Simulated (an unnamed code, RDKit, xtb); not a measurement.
# Isomers of C2H8FNSi3, a sample narrowed down

Which of a sample of isomers of C2H8FNSi3 is the most stable in the gas at 298.15 K, and what are its properties? The sample is small against all isomers, and the most stable one of this formula need not be in it.

Plan: many cheap relaxations first (GFN2-xTB), then density-functional screening, relaxation at B3LYP-D3(BJ)/def2-SVP, vibrations (at GFN2-xTB) and a final energy. The numbers are computed, not measured.

### Step 1. Drawing up candidates

Isomers were taken from a list of plausible structures; this is a sample, not all of them. That gives 8 candidates.

| label | SMILES | spin |
| --- | --- | --- |
| c068 | N#C[Si@H](F)C([SiH3])[SiH3] | singlet |
| c587 | N#C[SiH2]C[SiH2][SiH2]F | singlet |
| c698 | N#C[Si@@H]([SiH3])C[SiH2]F | singlet |
| c728 | N#C[SiH2][Si@H]([SiH3])CF | singlet |
| c739 | N#C[SiH2][SiH2]C[SiH2]F | singlet |
| c745 | C#C[Si@@H](F)N([SiH3])[SiH3] | singlet |
| c817 | N#C[SiH2][SiH2][C@H](F)[SiH3] | singlet |
| c965 | C=N[Si@@H]1C[SiH2][Si@@H]1F | singlet |

Candidates are built by distance geometry, with a force field where one applies, in up to four conformers (letters a to d).

### Step 2. Search with GFN2-xTB

All 28 starts are relaxed the same way. One of them, c745b (taken from a list of plausible isomers, embedded by distance geometry and MMFF94), in full:

start.xyz reads:

```xyz
15
c745b
C     -0.691040    -4.882720     1.209420
C     -1.269962    -3.856598     0.990697
F     -3.109844    -1.969443     1.818866
N     -1.057621    -0.977866     0.301747
Si    -2.172295    -2.279472     0.529875
Si    -1.973560     0.441983     0.216866
Si    -0.255323    -1.219390    -1.162381
H     -0.157407    -5.766632     1.467631
H     -3.028615    -2.474852    -0.647709
H     -2.598666     0.754976     1.506628
H     -1.057032     1.575875    -0.059707
H     -2.993239     0.375628    -0.895458
H      0.539820    -2.439212    -1.054892
H      0.647468    -0.110586    -1.408637
H     -1.188540    -1.310672    -2.286333
```

Command:

```console
$ xtb start.xyz --gfn 2 --opt
```

Log, shortened:

```text
* xtb version 6.7.1
[...]
          :  # basis functions                  54          :
[...]
          :  # electrons                        40          :
[...]
          :  Hamiltonian                  GFN2-xTB          :
[...]
          :  net charge                          0          :
          :  unpaired electrons                  0          :
[...]
   *** convergence criteria satisfied after 14 iterations ***
[...]
   *** GEOMETRY OPTIMIZATION CONVERGED AFTER 36 ITERATIONS ***
[...]
   *** convergence criteria satisfied after 3 iterations ***
[...]
         ::                     SUMMARY                     ::
         :::::::::::::::::::::::::::::::::::::::::::::::::::::
         :: total energy             -21.266135029947 Eh    ::
         :: gradient norm              0.000927804685 Eh/a0 ::
         :: HOMO-LUMO gap              4.321712646308 eV    ::
         ::.................................................::
         :: SCC energy               -21.533976958606 Eh    ::
         :: -> isotropic ES            0.069645313229 Eh    ::
         :: -> anisotropic ES          0.000564105435 Eh    ::
         :: -> anisotropic XC          0.009079080008 Eh    ::
         :: -> dispersion             -0.013872008140 Eh    ::
         :: repulsion energy           0.267841928658 Eh    ::
         :: add. restraining           0.000000000000 Eh    ::
         :: total charge              -0.000000000000 e     ::
         :::::::::::::::::::::::::::::::::::::::::::::::::::::
[...]
        20        2.0000           -0.3767770             -10.2526 (HOMO)
        21                         -0.2179570              -5.9309 (LUMO)
[...]
     #   Z          covCN         q      C6AA      α(0)
     1   6          1.910    -0.072    33.070     9.287
     2   6          1.862    -0.117    34.403     9.474
     3   9          0.705    -0.293    12.254     4.133
     4   7          2.459    -0.511    33.754     8.628
     5  14          3.730     0.603    94.561    18.616
     6  14          3.886     0.519    96.283    18.767
     7  14          3.918     0.508    96.531    18.790
     8   1          0.928     0.085     1.929     2.172
     9   1          0.920    -0.080     4.925     3.471
    10   1          0.919    -0.093     5.331     3.611
    11   1          0.919    -0.120     6.325     3.933
    12   1          0.918    -0.101     5.613     3.705
    13   1          0.918    -0.114     6.083     3.857
    14   1          0.919    -0.105     5.752     3.751
[...]
     #   Z sym  total        # sym  WBO       # sym  WBO       # sym  WBO
 ---------------------------------------------------------------------------
     1   6      3.973 --     2      2.930     8      0.966
     2   6      3.954 --     1      2.930     5      0.909
     3   9      1.155 --     5      1.053
     4   7      3.299 --     5      1.032     7      1.004     6      0.980
     5  14      3.917 --     3      1.053     4      1.032     2      0.909
                             9      0.870
     6  14      3.655 --     4      0.980    10      0.893    12      0.890
                            11      0.887
     7  14      3.673 --     4      1.004    13      0.893    14      0.891
                            15      0.889
     8   1      0.993 --     1      0.966
     9   1      0.994 --     5      0.870
    10   1      0.991 --     6      0.893
[...]
molecular dipole:
                 x           y           z       tot (Debye)
 q only:        0.491      -0.066      -0.426
   full:        0.494      -0.188      -0.433       1.736
molecular quadrupole (traceless):
[...]
          | TOTAL ENERGY              -21.266135029947 Eh   |
          | GRADIENT NORM               0.000927804685 Eh/α |
          | HOMO-LUMO GAP               4.321712646308 eV   |
           -------------------------------------------------
[...]
```

Hardware: 4 threads of Arm Neoverse V2, shared host.

### Step 3. The minima found

28 of the 28 relaxations converged; 2 ended on a minimum already found. 26 distinct structures remain, the lowest 22 here:

| label | start | SMILES after | spin | energy (kcal/mol) |
| --- | --- | --- | --- | --- |
| c745b | drawn | C#C[Si@@H](F)N([SiH3])[SiH3] | singlet | 0.0 |
| c745c | drawn | C#C[Si@@H](F)N([SiH3])[SiH3] | singlet | 0.0 |
| c745a | drawn | C#C[Si@@H](F)N([SiH3])[SiH3] | singlet | 0.5 |
| c068c | drawn | N#C[Si@H](F)C([SiH3])[SiH3] | singlet | 39.1 |
| c068a | drawn | N#C[Si@H](F)C([SiH3])[SiH3] | singlet | 39.3 |
| c068b | drawn | N#C[Si@H](F)C([SiH3])[SiH3] | singlet | 39.5 |
| c739b | drawn | N#C[SiH2][SiH2]C[SiH2]F | singlet | 40.5 |
| c739a | drawn | N#C[SiH2][SiH2]C[SiH2]F | singlet | 40.6 |
| c698b | drawn | N#C[Si@@H]([SiH3])C[SiH2]F | singlet | 40.7 |
| c698a | drawn | N#C[Si@@H]([SiH3])C[SiH2]F | singlet | 40.7 |
| c698d | drawn | N#C[Si@@H]([SiH3])C[SiH2]F | singlet | 41.0 |
| c739d | drawn | N#C[SiH2][SiH2]C[SiH2]F | singlet | 41.2 |
| c587d | drawn | N#C[SiH2]C[SiH2][SiH2]F | singlet | 41.4 |
| c587a | drawn | N#C[SiH2]C[SiH2][SiH2]F | singlet | 41.5 |
| c587b | drawn | N#C[SiH2]C[SiH2][SiH2]F | singlet | 41.7 |
| c698c | drawn | N#C[Si@@H]([SiH3])C[SiH2]F | singlet | 41.7 |
| c739c | drawn | N#C[SiH2][SiH2]C[SiH2]F | singlet | 41.9 |
| c587c | drawn | N#C[SiH2]C[SiH2][SiH2]F | singlet | 42.0 |
| c965a | drawn | C=N[Si@@H]1C[SiH2][Si@@H]1F | singlet | 43.6 |
| c817c | drawn | N#C[SiH2][SiH2][C@H](F)[SiH3] | singlet | 87.9 |
| c817a | drawn | N#C[SiH2][SiH2][C@H](F)[SiH3] | singlet | 88.3 |
| c817d | drawn | N#C[SiH2][SiH2][C@H](F)[SiH3] | singlet | 88.5 |

### Step 4. Second filter: single points

A choice of the minima (the low ones first, few conformers of a pattern, up to a cap) and the lowest that fell apart get a single point at r2SCAN-D4/def2-SVP on the tight-binding geometry, and one at HF/STO-3G for comparison. The lowest singlets are also tried as triplets at the same geometry (label ending in t). The first, c745b:

input.yaml reads:

```yaml
crystal:
  periodic: [false, false, false]
  atoms:
    - symbol: C
      position_ang: [-0.600692, -4.518666, 1.586441]
    - symbol: C
      position_ang: [-1.313123, -3.718084, 1.042679]
    - symbol: F
      position_ang: [-3.502375, -2.018826, 1.274863]
    - symbol: "N"
      position_ang: [-1.468259, -1.077022, -0.228591]
    - symbol: Si
      position_ang: [-2.391501, -2.477334, 0.199691]
    - symbol: Si
      position_ang: [-1.906424, 0.477318, 0.450053]
    - symbol: Si
      position_ang: [-0.246135, -1.259132, -1.460145]
    - symbol: H
      position_ang: [0.021285, -5.220374, 2.064189]
    - symbol: H
      position_ang: [-3.152431, -3.031823, -0.909531]
    - symbol: H
      position_ang: [-1.907274, 0.360811, 1.906459]
    - symbol: H
      position_ang: [-0.891200, 1.425704, -0.003426]
    - symbol: H
      position_ang: [-3.228254, 0.859709, -0.052294]
    - symbol: H
      position_ang: [0.332903, -2.594097, -1.309571]
    - symbol: H
      position_ang: [0.754391, -0.217421, -1.250286]
    - symbol: H
      position_ang: [-0.866766, -1.129743, -2.783918]
basis:
  gaussian:
    orbitals: def2-SVP
hamiltonian:
  xc: {name: r2SCAN}
  dispersion: d4
scf:
  lower_state_search: "off"
```

Command:

```console
$ dft run input.yaml --threads 4 --pin off --max-ram 7830MiB --events-out events.jsonl --progress --plain --runs-dir runs
```

Log, shortened:

```text
Warning: RAYON_NUM_THREADS=4 ignored (pool sized by the plan → 4); use --threads N
Functional definition: r2SCAN
  name "r2SCAN"
[...]
1688 factors; their error is unknown
[...]
mean field -30027.63371611 eV, -1103.4951856059 hartree, gradient 3.3e-6 eV, S^2 0.000000; 0 other end points of the search recorded, 0 dependent functions left out
reference -30027.63372913 eV, -1103.4951860844 hartree; 39, 39 occupied and 111, 111 virtual orbitals, 1688 factors
Total energy: -30027.75228817 eV, -1103.4995430489 hartree
Checks for a lower state left out: stability, starts, cluster_reference, orbital_swaps, neighbouring_geometries, increment
```

Wall time 1.6 s (4 threads of Arm Neoverse V2, shared host); peak memory 0.21 GiB.

Relative energies in kcal/mol, each column from its lowest structure that stays in one piece:

| label | SMILES | spin | GFN2-xTB | HF/STO-3G | r2SCAN-D4/def2-SVP |
| --- | --- | --- | --- | --- | --- |
| c068a | N#C[Si@H](F)C([SiH3])[SiH3] | singlet | 39.3 | 0.0 | 0.0 |
| c745b | C#C[Si@@H](F)N([SiH3])[SiH3] | singlet | 0.0 | 25.6 | 0.2 |
| c068c | N#C[Si@H](F)C([SiH3])[SiH3] | singlet | 39.1 | 0.0 | 0.3 |
| c745c | C#C[Si@@H](F)N([SiH3])[SiH3] | singlet | 0.0 | 25.3 | 0.4 |
| c745bt | C#C[Si@@H](F)N([SiH3])[SiH3] | triplet | – | – | 115.5 |
| c068at | N#C[Si@H](F)C([SiH3])[SiH3] | triplet | – | – | 137.3 |

Measured from c068a, GFN2-xTB misplaces c745c by 40 kcal/mol against r2SCAN-D4/def2-SVP, so minima dropped on its energies alone could hide the lowest isomer.

### Step 5. Relaxing the best candidates

3 candidates are relaxed at B3LYP-D3(BJ)/def2-SVP (chosen among the lowest in one piece, one conformer a pattern, with other spins of them). The first, c068a:

input.yaml reads:

```yaml
basis:
  gaussian: {orbitals: def2-SVP}
crystal:
  periodic: [false, false, false]
  atoms:
    - symbol: C
      position_ang: [0.533153, 1.619409, -1.772081]
    - symbol: C
      position_ang: [0.942639, -1.241186, -0.752217]
    - symbol: F
      position_ang: [0.005892, -0.569147, -3.379679]
    - symbol: "N"
      position_ang: [0.224273, 2.673478, -1.449341]
    - symbol: Si
      position_ang: [1.065470, -0.105037, -2.252240]
    - symbol: Si
      position_ang: [2.193093, -0.766755, 0.610427]
    - symbol: Si
      position_ang: [-0.851227, -1.377028, -0.093015]
    - symbol: H
      position_ang: [2.335828, -0.026047, -2.957299]
    - symbol: H
      position_ang: [1.222128, -2.241975, -1.096890]
    - symbol: H
      position_ang: [1.907213, 0.581953, 1.096763]
    - symbol: H
      position_ang: [2.104632, -1.737247, 1.703386]
    - symbol: H
      position_ang: [3.546998, -0.803919, 0.044770]
    - symbol: H
      position_ang: [-0.862727, -2.345977, 1.007186]
    - symbol: H
      position_ang: [-1.738005, -1.853195, -1.156279]
    - symbol: H
      position_ang: [-1.287515, -0.064075, 0.383089]
hamiltonian: {xc: {name: B3LYP}, dispersion: d3bj}
scf: {lower_state_search: off}
relax: {f_tol: 0.006}
```

Command:

```console
$ dft run input.yaml --threads 4 --pin off --max-ram 7830MiB --events-out events.jsonl --progress --plain --runs-dir runs
```

Log:

```text
Warning: RAYON_NUM_THREADS=4 ignored (pool sized by the plan → 4); use --threads N
The last accepted step is kept in runs//last_step.txt (removed where the run ends without a failure and the disk answers)
Functional definition: B3LYP
  name "B3LYP"
  parameter a0 = 0.2
  parameter ax = 0.72
  parameter ac = 0.81
  exchange = (1 - a0 - ax)*slater_x + ax*b88_x + a0*exact_x
  correlation = (1 - ac)*vwn_rpa_c + ac*lyp_c
these checks for a lower state are left out or cut short: stability, starts, cluster_reference, orbital_swaps, neighbouring_geometries, increment
1577 factors; integrals over basis functions are off by at most 5.4e-4 eV
mean field evaluation 1: about -30026.1839 eV, gradient 6.2e1 eV
mean field evaluation 2: about -30014.4541 eV, gradient 9.3e1 eV
mean field evaluation 4: about -30034.6264 eV, gradient 7.1e0 eV
mean field evaluation 8: about -30034.7648 eV, gradient 4.1e-1 eV
mean field evaluation 16: about -30034.7653 eV, gradient 1.2e-5 eV
mean field -30034.76525106 eV, -1103.7572646814 hartree, gradient 3.7e-6 eV, S^2 0.000000; 0 other end points of the search recorded, 0 dependent functions left out
the calculation of the forces begins
reference -30034.76556332 eV, -1103.7572761567 hartree; 39, 39 occupied and 111, 111 virtual orbitals, 1577 factors
relax step   1: F+E_penalty+E_count = -30035.60483056 eV  Δ(F+E_penalty+E_count) = +0.000e0 eV  max|allowed force component| = 2.002e0 eV/Å  Δτ_max = 0.0000 Å  (16 SCF iters, accepted)
these checks for a lower state are left out or cut short: stability, starts, cluster_reference, orbital_swaps, neighbouring_geometries, increment
1577 factors; integrals over basis functions are off by at most 5.8e-4 eV
mean field -30034.84959274 eV, -1103.7603641811 hartree, gradient 1.2e-6 eV, S^2 0.000000; 0 other end points of the search recorded, 0 dependent functions left out
the calculation of the forces begins
reference -30034.84990454 eV, -1103.7603756393 hartree; 39, 39 occupied and 111, 111 virtual orbitals, 1577 factors
relax step   2: F+E_penalty+E_count = -30035.69322501 eV  Δ(F+E_penalty+E_count) = -8.839e-2 eV  max|allowed force component| = 3.703e-1 eV/Å  Δτ_max = 0.0526 Å  (22 SCF iters, accepted)
these checks for a lower state are left out or cut short: stability, starts, cluster_reference, orbital_swaps, neighbouring_geometries, increment
1577 factors; integrals over basis functions are off by at most 5.9e-4 eV
mean field evaluation 32: about -30034.8559 eV, gradient 9.4e-7 eV
mean field -30034.85591327 eV, -1103.7605964563 hartree, gradient 1.2e-6 eV, S^2 0.000000; 0 other end points of the search recorded, 0 dependent functions left out
the calculation of the forces begins
reference -30034.85622537 eV, -1103.7606079255 hartree; 39, 39 occupied and 111, 111 virtual orbitals, 1577 factors
relax step   3: F+E_penalty+E_count = -30035.70094173 eV  Δ(F+E_penalty+E_count) = -7.717e-3 eV  max|allowed force component| = 8.851e-2 eV/Å  Δτ_max = 0.0281 Å  (23 SCF iters, accepted)
[... from here on, the SCF cycles and remarks between the steps are left out ...]
relax step   4: F+E_penalty+E_count = -30035.70176417 eV  Δ(F+E_penalty+E_count) = -8.224e-4 eV  max|allowed force component| = 3.349e-2 eV/Å  Δτ_max = 0.0133 Å  (15 SCF iters, accepted)
relax step   5: F+E_penalty+E_count = -30035.70235471 eV  Δ(F+E_penalty+E_count) = -5.905e-4 eV  max|allowed force component| = 2.835e-2 eV/Å  Δτ_max = 0.0207 Å  (23 SCF iters, accepted)
relax step   6: F+E_penalty+E_count = -30035.70352893 eV  Δ(F+E_penalty+E_count) = -1.174e-3 eV  max|allowed force component| = 6.206e-2 eV/Å  Δτ_max = 0.0647 Å  (21 SCF iters, accepted)
relax step   7: F+E_penalty+E_count = -30035.70251215 eV  Δ(F+E_penalty+E_count) = +1.017e-3 eV  max|allowed force component| = 2.214e-1 eV/Å  Δτ_max = 0.1870 Å  (19 SCF iters, rejected (line search))
relax step   8: F+E_penalty+E_count = -30035.70113150 eV  Δ(F+E_penalty+E_count) = +2.397e-3 eV  max|allowed force component| = 2.254e-1 eV/Å  Δτ_max = 0.0175 Å  (23 SCF iters, rejected (line search))
relax step   9: F+E_penalty+E_count = -30035.70395696 eV  Δ(F+E_penalty+E_count) = -4.280e-4 eV  max|allowed force component| = 1.105e-2 eV/Å  Δτ_max = 0.0085 Å  (14 SCF iters, accepted)
relax step  10: F+E_penalty+E_count = -30035.70636111 eV  Δ(F+E_penalty+E_count) = -2.404e-3 eV  max|allowed force component| = 4.018e-2 eV/Å  Δτ_max = 0.0975 Å  (20 SCF iters, accepted)
relax step  11: F+E_penalty+E_count = -30035.70772008 eV  Δ(F+E_penalty+E_count) = -1.359e-3 eV  max|allowed force component| = 1.773e-1 eV/Å  Δτ_max = 0.1467 Å  (20 SCF iters, accepted)
relax step  12: F+E_penalty+E_count = -30035.71041417 eV  Δ(F+E_penalty+E_count) = -2.694e-3 eV  max|allowed force component| = 1.056e-1 eV/Å  Δτ_max = 0.0184 Å  (23 SCF iters, accepted)
relax step  13: F+E_penalty+E_count = -30035.71591677 eV  Δ(F+E_penalty+E_count) = -5.503e-3 eV  max|allowed force component| = 5.743e-2 eV/Å  Δτ_max = 0.1119 Å  (20 SCF iters, accepted)
relax step  14: F+E_penalty+E_count = -30035.71398562 eV  Δ(F+E_penalty+E_count) = +1.931e-3 eV  max|allowed force component| = 4.383e-1 eV/Å  Δτ_max = 0.1966 Å  (19 SCF iters, rejected (line search))
relax step  15: F+E_penalty+E_count = -30035.70869853 eV  Δ(F+E_penalty+E_count) = +7.218e-3 eV  max|allowed force component| = 2.331e-1 eV/Å  Δτ_max = 0.0612 Å  (22 SCF iters, rejected (line search))
relax step  16: F+E_penalty+E_count = -30035.71733662 eV  Δ(F+E_penalty+E_count) = -1.420e-3 eV  max|allowed force component| = 1.308e-2 eV/Å  Δτ_max = 0.0302 Å  (22 SCF iters, accepted)
relax step  17: F+E_penalty+E_count = -30035.71985776 eV  Δ(F+E_penalty+E_count) = -2.521e-3 eV  max|allowed force component| = 8.659e-2 eV/Å  Δτ_max = 0.0966 Å  (21 SCF iters, accepted)
relax step  18: F+E_penalty+E_count = -30035.72049345 eV  Δ(F+E_penalty+E_count) = -6.357e-4 eV  max|allowed force component| = 1.136e-1 eV/Å  Δτ_max = 0.0606 Å  (21 SCF iters, accepted)
relax step  19: F+E_penalty+E_count = -30035.72101949 eV  Δ(F+E_penalty+E_count) = -5.260e-4 eV  max|allowed force component| = 4.969e-2 eV/Å  Δτ_max = 0.0116 Å  (15 SCF iters, accepted)
relax step  20: F+E_penalty+E_count = -30035.72125623 eV  Δ(F+E_penalty+E_count) = -2.367e-4 eV  max|allowed force component| = 7.363e-3 eV/Å  Δτ_max = 0.0093 Å  (14 SCF iters, accepted)
relax step  21: F+E_penalty+E_count = -30035.72127670 eV  Δ(F+E_penalty+E_count) = -2.047e-5 eV  max|allowed force component| = 5.417e-3 eV/Å  Δτ_max = 0.0083 Å  (14 SCF iters, accepted)
these checks for a lower state are left out or cut short: stability, starts, cluster_reference, orbital_swaps, neighbouring_geometries, increment
1577 factors; integrals over basis functions are off by at most 5.4e-4 eV
mean field evaluation 160: about -30034.8713 eV, gradient 1.4e-6 eV
mean field -30034.87129403 eV, -1103.7611616886 hartree, gradient 1.4e-6 eV, S^2 0.000000; 0 other end points of the search recorded, 0 dependent functions left out
the calculation of the forces begins
reference -30034.87160470 eV, -1103.7611731056 hartree; 39, 39 occupied and 111, 111 virtual orbitals, 1577 factors
relax step  22: F+E_penalty+E_count = -30035.72128866 eV  Δ(F+E_penalty+E_count) = -1.196e-5 eV  max|allowed force component| = 4.149e-3 eV/Å  Δτ_max = 0.0111 Å  (15 SCF iters, accepted)
Total energy: -30035.72159933 eV, -1103.7924098321 hartree
Atom 0 at     0.906395     1.625451    -1.702599 Å, force     0.000318     0.000743     0.004149 eV/Å
Atom 1 at     0.907566    -1.244599    -0.791796 Å, force     0.001312     0.001273    -0.002319 eV/Å
Atom 2 at    -0.290820    -0.366288    -3.242784 Å, force    -0.001120     0.000215    -0.000448 eV/Å
Atom 3 at     0.871405     2.712885    -1.298138 Å, force    -0.000299    -0.000802    -0.002690 eV/Å
Atom 4 at     0.998106    -0.144401    -2.275600 Å, force     0.000921     0.000200    -0.001443 eV/Å
Atom 5 at     2.097403    -0.693400     0.590475 Å, force    -0.001939    -0.001310     0.000455 eV/Å
Atom 6 at    -0.867814    -1.446522    -0.134317 Å, force     0.002646    -0.000592     0.000795 eV/Å
Atom 7 at     2.221309    -0.302491    -3.091928 Å, force    -0.000073    -0.000463    -0.000026 eV/Å
Atom 8 at     1.251545    -2.243637    -1.119281 Å, force     0.000330     0.000012     0.000194 eV/Å
Atom 9 at     1.471108     0.398099     1.383403 Å, force     0.000051     0.000308    -0.000086 eV/Å
Atom 10 at     2.377294    -1.861392     1.470586 Å, force     0.001297     0.000340     0.000668 eV/Å
Atom 11 at     3.377613    -0.200411     0.003308 Å, force    -0.000019    -0.000442     0.000136 eV/Å
Atom 12 at    -0.815243    -2.078413     1.215716 Å, force    -0.001415     0.000441     0.000216 eV/Å
Atom 13 at    -1.664219    -2.307919    -1.049753 Å, force    -0.000544     0.001249     0.000230 eV/Å
Atom 14 at    -1.499804    -0.103710    -0.020711 Å, force    -0.001465    -0.001172     0.000170 eV/Å
Dipole moment:     0.241276    -0.720951     0.062853 e Å
Checks for a lower state left out: stability, starts, cluster_reference, orbital_swaps, neighbouring_geometries, increment
```

It took 47 s on 4 threads of Arm Neoverse V2, shared host; peak memory 0.42 GiB.

Energy change by step (eV): 0.0000, -0.0884, -0.0961, -0.0969, -0.0975, -0.0987, -0.0977, -0.0963, -0.0991, -0.1015, -0.1029, -0.1056, -0.1111, -0.1092, -0.1039, -0.1125, -0.1150, -0.1157, -0.1162, -0.1164, -0.1164, -0.1165.

After the run. Bond lengths: C1–N4 1.161 Å, C1–Si5 1.863 Å, C2–Si5 1.849 Å, F3–Si5 1.627 Å, C2–Si6 1.905 Å, C2–Si7 1.904 Å, Si5–H8 1.479 Å, C2–H9 1.106 Å, Si6–H10 1.487 Å, Si6–H11 1.489 Å, Si6–H12 1.492 Å, Si7–H13 1.492 Å, Si7–H14 1.488 Å, Si7–H15 1.488 Å. Some angles: N4–C1–Si5 177.3°, C1–Si5–C2 108.4°, C1–Si5–F3 105.9°, C2–Si5–F3 110.9°, Si5–C2–Si6 112.3°, Si5–C2–Si7 112.7°, Si6–C2–Si7 111.3°, C1–Si5–H8 108.2°, C2–Si5–H8 114.8°, F3–Si5–H8 108.2°.

(Continued in part 2 of 2.)
